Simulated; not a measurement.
# Ta2W3: properties of a relaxed candidate

Aim: for this structure of Ta2W3, compute bands, density of states and charges, tighten the relaxation, compute its phonons and get its elastic tensor.

Computed with an electronic-structure code (DFT PBE, scalar-relativistic, plane waves, PAW, unless a step's input says otherwise).

2 further runs of the same task are left out: 2 that didn't finish.

## Step 1: The starting structure

The structure is orthorhombic, space group Fmmm (No. 69). The conventional cell has a = 3.219 Å, b = 4.602 Å, c = 22.722 Å, α = 90.00°, β = 90.00°, γ = 90.00°. Around Ta (site symmetry mm2) lie 4 W at 2.80 to 2.81 Å and 4 Ta at 2.81 Å. Around W (site symmetry mm2) lie 6 W at 2.72 to 2.81 Å and 2 Ta at 2.81 Å. W (site symmetry mmm) has 4 Ta at 2.80 Å and 4 W at 2.81 Å as nearest neighbours.

Structure file:

```xyz
5
Lattice="0.0000 2.3012 11.3610 1.6093 0.0000 11.3610 1.6093 2.3012 0.0000" Properties=species:S:1:pos:R:3 pbc="T T T"
Ta    1.6093    2.3012   13.6485
Ta    1.6093    2.3012    9.0735
W     1.6093    2.3012    4.5860
W     1.6093    2.3012   18.1361
W     0.0000    0.0000    0.0000
```

The cell was relaxed beforehand at this level, from a generated guess; it is a trial structure. At a tolerance of 0.05 Å it has space group Fmmm (No. 69); it has 16.83 Å³/atom, an uncorrected energy of -0.06 eV/atom over the elements.

## Step 2: Electronic structure at the relaxed geometry

The input, input.yaml:

```yaml
crystal:
  lattice:
    - [0.0, 2.3012194855, 11.3610123812]
    - [1.6093371806, 0.0, 11.3610123812]
    - [1.6093371806, 2.3012194855, 0.0]
  atoms:
    - { symbol: Ta, position: [0.6006722865, 0.6006722865, 0.3993277135] }
    - { symbol: Ta, position: [0.3993277135, 0.3993277135, 0.6006722865] }
    - { symbol: W, position: [0.2018286542, 0.2018286542, 0.7981713458] }
    - { symbol: W, position: [0.7981713458, 0.7981713458, 0.2018286542] }
    - { symbol: W, position: [0.0, 0.0, 0.0] }
basis:
  ecutwfc: 420
kpoints:
  mp_grid: { grid: [14, 14, 14] }
  band_path:
    path:
      - [[0.0, 0.0, 0.0], [0.5, 0.0, 0.5], [1.0, 0.5, 0.5], [0.5, 0.5, 0.0], [0.0, 0.0, 0.0], [0.0, 0.37728596, 0.37728596]]
      - [[1.0, 0.62271404, 0.62271404], [1.0, 0.5, 0.5]]
      - [[0.5, 0.0, 0.5], [0.5, 0.13274703, 0.63274703]]
      - [[0.5, 0.86725297, 0.36725297], [0.5, 0.5, 0.0]]
    npoints: 14
hamiltonian:
  xc: pbe
scf:
  occupations: { method: gaussian, width: 0.1 }
  n_extra_bands: 12
output:
  forces: true
  stress: true
  eigenvalues: true
  populations: true
  dos: { projected: true, de: 0.02, nscf_kmesh: { grid: [17, 17, 17] } }
  bader: true
```

On the command line:

```bash
$ dft run input.yaml --threads 4 --pin off --max-ram 8192MiB --backend cpu --events-out ev --progress --plain --runs-dir out
```

Standard output:

```text
Warning: RAYON_NUM_THREADS=4 ignored (pool sized by the plan → 4); use --threads N
basis.fft_grid_basis auto: the FFT boxes are laid along the combinations [[1, -1, 0], [0, 1, 0], [0, 0, 1]] of the cell's own vectors, 2.808, 11.474 and 2.808 Å long. The dense box has 20×80×20 points. Along the cell's own vectors, as sized, it would have 80×80×20, 4.00 times as many. basis.fft_grid_basis: typed keeps the cell's own vectors: state it where this run's energies or levels are differenced outside the engine with another run's, or held beside a run that keeps those vectors.
scf.n_extra_bands = 12 over 34 filled bands (N_el = 68.0): the run solves 46 bands
Engine: dft, x86_64-unknown-linux-gnu
Pseudopotentials: kind: paw
Pseudopotential: Ta, paw, valence charge 13, recommended cutoff 420 eV (normal), Ta.paw
Pseudopotential: W, paw, valence charge 14, recommended cutoff 420 eV (normal), W.paw
Functional definition: PBE
  parameter kappa = 0.804
  parameter beta = 0.06672455060314922
  exchange = pbe_x(kappa = kappa, mu = beta*pi^2/3)
  correlation = pbe_c(beta = beta)
Crystal: 5 atoms, lattice volume = 84.150 Å³
Basis set: ecut = 420 eV, 1643 PW (Γ), FFT grids on a1−a2, a2, a3, exchange–correlation on 40×160×40 points (8 copies of the dense FFT grid, shifted against one another)
Bands: 46, of which v1, the nominal top of the filled ones, is band 34 counted from 1 (33 counted from 0)
Symmetry: 8 space group operations
Space group: Fmmm (ITA 69), of the structure as read, at distance tolerance 4.4e-5 Å
k-points: 428 of 2744
Non-local potential: Ta, projectors of the file, l = 0: 3, l = 1: 2, l = 2: 2, l = 3: 1
Non-local potential: W, projectors of the file, l = 0: 3, l = 1: 2, l = 2: 2, l = 3: 1
PAW form: soft (Blöchl's): semilocal exchange-correlation on the pseudo side does not see the compensation charge
PAW one-centre angular grid: Ta, 590 points (default); XC on 64 Gauss nodes
PAW one-centre angular grid: W, 590 points (default); XC on 64 Gauss nodes
Initial density: superposition of atomic densities (neutral atoms: chi_scale 0, normalization atom), corrected by the library's trained network
Initial wavefunctions: pseudopotential atomic-orbital guess
Functional: x = pbe(κ = 0.804, μ = 0.2195149727645171), c = pbe(β = 0.06672455060314922)
SCF iter   1: F=—  HF=-51019.316669 eV  |F-HF|=—  |Δ(HF+E_count)|=         —  Δρ=5.36e-3  dr2=2.89e-1  ethr=1.77e-3  ⟨swp⟩=5.0  Hψ=75394  notcnv=0  defer=287
preconditioner: auto → Kerker (q_TF=auto, 2.633 Å⁻¹)  [metal: Δε(μ)=0.004 eV  Ē_g=5.768 eV  σ=0.100 eV  W_gap=0.02  n_scr=24 (ndim 8)  ℏωp=21.4 eV  f_vac=0.000  D(μ)=3.09/eV (n_scr^D=24)]
SCF iter   2: F=—  HF=-51019.308689 eV  |F-HF|=—  |Δ(HF+E_count)|=   7.98e-3  Δρ=3.23e-3  dr2=1.24e-1  ethr=4.25e-4  ⟨swp⟩=1.0  Hψ=23112  notcnv=0  defer=403
SCF iter   3: F=—  HF=-51019.302974 eV  |F-HF|=—  |Δ(HF+E_count)|=   5.71e-3  Δρ=4.54e-4  dr2=4.72e-4  ethr=1.83e-4  ⟨swp⟩=1.1  Hψ=17736  notcnv=0  defer=403
SCF iter   4: F=—  HF=-51019.302885 eV  |F-HF|=—  |Δ(HF+E_count)|=   8.90e-5  Δρ=8.09e-5  dr2=5.64e-5  ethr=6.94e-7  ⟨swp⟩=2.0  Hψ=23474  notcnv=0  defer=403
SCF iter   5: F=—  HF=-51019.302884 eV  |F-HF|=—  |Δ(HF+E_count)|=   1.59e-6  Δρ=2.15e-5  dr2=6.84e-7  ethr=8.30e-8  ⟨swp⟩=1.1  Hψ=18482  notcnv=0  defer=414
SCF iter   6: F=-51019.302884 eV  HF=-51019.302884 eV  |F-HF|=1.40e-9  |Δ(HF+E_count)|=   7.04e-8  Δρ=3.43e-6  dr2=6.91e-9  ethr=1.47e-10  ⟨swp⟩=9.7  Hψ=81640  notcnv=0
SCF 1 converged in 6 iterations: F = -51019.302884 eV  dr2 = 6.91e-9
NSCF: frozen V_eff on 116 k-points
NSCF: frozen V_eff on 729 k-points
SCF converged after 6 iterations
Free energy (F): -51019.302884 eV
Harris-Foulkes:  -51019.302884 eV  (|F-HF|=1.40e-9)
Internal energy: -51019.286502 eV  (E = F + TS)
E sigma→0 (E₀):  -51019.294693 eV
Entropy (-TS):   -0.016382 eV (-3.276 meV/atom)
Fermi energy:    20.439670 eV
--- Per-component energies (eV) ---
  E_band       = -472.072308
  E_kinetic    = 2080.326020
  E_local      = -2975.785192  (includes V_loc(G=0)·N_el)
  E_nonlocal   = 32.150040
  E_hartree    = 1058.328382
  E_xc         = -1237.365671
  E_vxc        = -1124.024849  (∫ρ·V_xc dr)
  E_paw        = -42481.060075  (= ΣΔE_a)
  E_vpaw       = -601.395814  (= ΣTr[D̂ρ^β])
  E_aug_tail   = 0.000119  (compensation charges beyond the density's cutoff)
  E_ewald      = -7495.880124
  E_smearing   = -0.016382  (= −TS)
  E_closure    = 0.000000  (closes the sum)
  Σ components = -51019.302884   (vs F -51019.302884, Δ=0.00e0)
--- Forces (eV/Å), atoms counted from 1 ---
  atom   1  Ta     0.00000000     0.00000000     0.00024739
  atom   2  Ta     0.00000000    -0.00000000    -0.00024739
  atom   3  W      0.00000000     0.00000000    -0.00328624
  atom   4  W      0.00000000    -0.00000000     0.00328624
  atom   5  W      0.00000000     0.00000000     0.00000000
  max |Σ_I F_I| component: 1.26e-29 eV/Å
--- Stress (GPa, compression-positive) ---
       -0.011427       0.000000      -0.000000
        0.000000       0.018179      -0.000000
       -0.000000      -0.000000       0.014005
  P = ⅓ Tr σ = 0.0069 GPa (0.069 kbar)
--- Band table (eV; the first three rows and the last of 428) ---
  k-point 0: bands = ["-53.1494", "-53.0758", "-52.9280", "-46.5762", "-46.5757", "-17.7380", "-17.2568", "-17.1880", "-17.0771", "-16.9425", "-16.8977", "-16.8943", "-16.8786", "-16.7049", "-13.2077", "-13.1395", "-12.7173", "-12.7100", "-12.5059", "-12.5058", "11.8481", "13.3983", "13.7002", "15.1879", "15.4529", "17.9162", "18.3949", "19.1993", "19.6415", "19.9650", "20.0072", "20.0671", "20.2755", "20.6119", "20.8187", "20.8652", "21.5853", "22.3436", "22.4953", "22.7035", "23.0860", "23.1868", "23.3693", "23.4246", "23.9635", "24.3293"]
  k-point 1: bands = ["-53.1460", "-53.0742", "-52.9255", "-46.5725", "-46.5720", "-17.7292", "-17.2563", "-17.2225", "-17.0581", "-16.9679", "-16.9146", "-16.9129", "-16.9003", "-16.7250", "-13.1991", "-13.1367", "-12.7450", "-12.7400", "-12.5330", "-12.5330", "12.0268", "13.5222", "13.8835", "15.3590", "15.6283", "17.9406", "18.4209", "19.1887", "19.5191", "19.6938", "19.9365", "20.1292", "20.2630", "20.4539", "20.6246", "20.6854", "21.8943", "22.2523", "22.5222", "22.7149", "23.0959", "23.1576", "23.3610", "23.5256", "24.0332", "24.2919"]
  k-point 2: bands = ["-53.1364", "-53.0700", "-52.9186", "-46.5622", "-46.5618", "-17.7058", "-17.3263", "-17.2298", "-17.0646", "-17.0337", "-16.9795", "-16.9607", "-16.9265", "-16.7617", "-13.1756", "-13.1290", "-12.8518", "-12.8497", "-12.5795", "-12.5789", "12.5398", "13.8760", "14.3606", "15.8267", "16.1060", "17.9752", "18.4498", "19.0932", "19.2074", "19.3263", "19.7199", "19.8518", "19.9214", "20.1489", "20.1730", "21.1062", "22.1880", "22.3509", "22.5396", "22.9144", "23.0309", "23.2294", "23.3639", "23.7174", "24.1799", "24.3173"]
  k-point 427: bands = ["-53.1494", "-53.0758", "-52.9280", "-46.5762", "-46.5757", "-17.7390", "-17.2517", "-17.1881", "-17.0814", "-16.9425", "-16.8977", "-16.8943", "-16.8786", "-16.7049", "-13.2016", "-13.1455", "-12.7170", "-12.7102", "-12.5059", "-12.5058", "12.1720", "12.4788", "14.6777", "14.9887", "15.3523", "17.8831", "18.5432", "18.9713", "19.4403", "19.8176", "20.2299", "20.2405", "20.2619", "20.3737", "20.4478", "20.9243", "21.8814", "22.6418", "22.6793", "22.8450", "23.0925", "23.3505", "23.4368", "23.7229", "24.0018", "24.1421"]
--- Löwdin populations: 5 sites ---
  site symbol       q [e]
     0     Ta     12.9422
     1     Ta     12.9422
     2      W     13.8485
     3      W     13.8485
     4      W     13.8577
  spilling = 0.008249 (of n_electrons = 68.000000)
--- Bader charges: 5 sites ---
  site symbol  charge [e]  shift [e]
     0     Ta      0.4095     0.0001
     1     Ta      0.4095     0.0001
     2      W     -0.2050     0.0000
     3      W     -0.2050     0.0000
     4      W     -0.4089     0.0001
  estimated error of the sums over rays = 5.8e-4 e
```

It took 76 s on 4 threads of Intel Xeon at 2.70GHz, shared host; peak memory 1.9 GiB.

Site by site:

| atom | Löwdin electrons | Bader charge (e) | Bader volume (Å³) |
| --- | --- | --- | --- |
| Ta1 | 12.94 | +0.41 | 15.7 |
| Ta2 | 12.94 | +0.41 | 15.7 |
| W3 | 13.85 | -0.20 | 17.3 |
| W4 | 13.85 | -0.20 | 17.3 |
| W5 | 13.86 | -0.41 | 18.2 |

The Löwdin counts miss 0.56 of the 68 electrons, which the atomic orbitals do not span, so they are no charges.

bands.tsv at the labelled points (eV, zero at the Fermi level; the bands nearest the Fermi level):

```
point  band 30  band 31  band 32  band 33  band 34  band 35  band 36  band 37
    Γ    -0.47    -0.43    -0.37    -0.16     0.17     0.38     0.43     1.15
    Y    -1.74    -0.90    -0.17     0.78     1.21     1.29     3.11     4.12
    T    -1.70    -0.06     0.06     1.36     1.40     1.77     1.88     2.35
    Z    -0.62    -0.21    -0.20    -0.18    -0.07     0.01     0.48     1.44
    Γ    -0.47    -0.43    -0.37    -0.16     0.17     0.38     0.43     1.15
   Σ0    -2.03    -1.31    -1.25    -0.93    -0.72     2.71     2.91     3.27
   U0    -2.03    -1.31    -1.25    -0.93    -0.72     2.71     2.91     3.27
    T    -1.70    -0.06     0.06     1.36     1.40     1.77     1.88     2.35
    Y    -1.74    -0.90    -0.17     0.78     1.21     1.29     3.11     4.12
   C0    -1.94    -1.91    -1.83    -0.46     0.74     0.82     2.53     3.01
   A0    -1.94    -1.91    -1.83    -0.46     0.74     0.82     2.53     3.01
    Z    -0.62    -0.21    -0.20    -0.18    -0.07     0.01     0.48     1.44
```

States per cell in windows of 1 eV, from dos.tsv and pdos.tsv (zero at the Fermi level):

```csv
from,to,total,Ta 6s,Ta 5d,W 6s,W 5d
-8,-7,0.34,0.10,0.00,0.20,0.01
-7,-6,0.60,0.17,0.02,0.33,0.04
-6,-5,1.51,0.29,0.18,0.55,0.43
-5,-4,3.63,0.40,0.74,0.57,1.83
-4,-3,4.33,0.26,1.28,0.25,2.44
-3,-2,5.25,0.04,1.37,0.05,3.66
-2,-1,6.92,0.10,2.29,0.23,4.03
-1,0,5.38,0.20,2.19,0.23,2.39
0,1,1.99,0.06,0.63,0.07,0.98
1,2,3.55,0.04,1.04,0.05,2.29
2,3,5.02,0.04,1.42,0.05,3.40
```

The solved bands begin to run out at 3.6 eV, so nothing above is shown.

Below -8 eV lie 40 or so more states.

(Continued in part 2 of 4.)
